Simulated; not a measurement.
**OF2 (oxygen difluoride) at PBE0/cc-pVTZ**

Aim: the electronic atomisation energy of OF2 (oxygen difluoride) at PBE0/cc-pVTZ, from 3 runs. 

The calculation is run with an electronic-structure code.

42 further runs of the same task are left out: 42 set aside as unsound or not needed.

### 1 The system as given

OF2: 3 atoms, total charge 0, spin state singlet. SMILES: `FOF`. The coordinates come from a PBE0-D4/def2-TZVP relaxation.

Bond lengths: F1–O2 1.381 Å, O2–F3 1.381 Å. Angles: F1–O2–F3 103.9°.

### 2 A single-point energy at PBE0/cc-pVTZ

File in.yaml:

```yaml
crystal:
  periodic: [false, false, false]
  atoms:
    - {symbol: F, position_ang: [0.953290, -0.339960, 0.488270]}
    - {symbol: O, position_ang: [0.000520, 0.563910, 0.062040]}
    - {symbol: F, position_ang: [-0.953810, -0.223960, -0.550310]}
basis:
  gaussian:
    orbitals: cc-pVTZ
total_charge: 0
hamiltonian:
  xc: pbe0
accuracy: high
output: {orbitals: {seedname: orbitals}}
```

Run with:

```console
$ dft run in.yaml --threads 1 --pin off --max-ram 3480MiB --events-out events.jsonl --progress --plain --runs-dir runs
```

The program printed:

```text
Warning: RAYON_NUM_THREADS=1 ignored (pool sized by the plan → 1); use --threads N
Functional definition: PBE0
  name "PBE0"
  parameter a = 0.25
  parameter kappa = 0.804
  parameter beta = 0.06672455060314922
  exchange = (1 - a)*pbe_x(kappa = kappa, mu = beta*pi^2/3) + a*exact_x
  correlation = pbe_c(beta = beta)
1473 factors; integrals over basis functions are off by at most 2.8e-9 eV
mean field evaluation 1: about -7468.6689 eV, gradient 2.7e1 eV
mean field evaluation 2: about -7467.1673 eV, gradient 4.2e1 eV
mean field evaluation 4: about -7469.5284 eV, gradient 7.5e-1 eV
mean field evaluation 8: about -7469.5314 eV, gradient 2.0e-2 eV
mean field evaluation 16: about -7469.5314 eV, gradient 2.3e-6 eV
mean field -7469.53136308 eV, -274.5002145629 hartree, gradient 1.9e-8 eV, S^2 0.000000; 0 other end points of the search recorded, 0 dependent functions left out
reference -7469.53136381 eV, -274.5002145898 hartree; 13, 13 occupied and 77, 77 virtual orbitals, 1473 factors
Total energy: -7469.53136381 eV, -274.5002145898 hartree
```

Run time: 2.6 s. Hardware: 1 thread of Arm Neoverse V2, shared host; peak memory 0.19 GiB.

### 3 The F atom

File input.yaml:

```yaml
crystal:
  periodic: [false, false, false]
  atoms:
    - {symbol: F, position_ang: [0.000000, 0.000000, 0.000000]}
basis:
  gaussian: {orbitals: cc-pVTZ}
hamiltonian: {xc: pbe0}
magnetization: {spin_polarized: true, initial_magnetization: 1}
accuracy: high
```

Run the same way, it converges to -99.66904 Eh (log not shown).

### 4 The O atom at the same level

File input.yaml:

```yaml
basis:
  gaussian:
    orbitals: cc-pVTZ
crystal:
  periodic: [false, false, false]
  atoms:
    - {symbol: O, position_ang: [0.000000, 0.000000, 0.000000]}
magnetization:
  spin_polarized: true
  initial_magnetization: 2
hamiltonian:
  xc: {name: PBE0}
accuracy: high
```

Run the same way, it converges to -75.01427 Eh (log not shown).

### 5 Outcome

At PBE0/cc-pVTZ:

| quantity | value |
| --- | --- |
| molecule: total energy | -274.50021 Eh |
| molecule: HOMO energy | -9.54 eV |
| molecule: LUMO energy | -1.78 eV |
| molecule: HOMO–LUMO gap | 7.76 eV |
| F atom: total energy | -99.66904 Eh |
| F atom: ⟨S²⟩ | 0.752 |
| O atom: total energy | -75.01427 Eh |
| O atom: ⟨S²⟩ | 2.003 |
| electronic atomisation energy | 4.023 eV |

Taking the molecule apart into free atoms costs 4.02 eV (93 kcal/mol), before zero-point energy and without spin-orbit coupling.
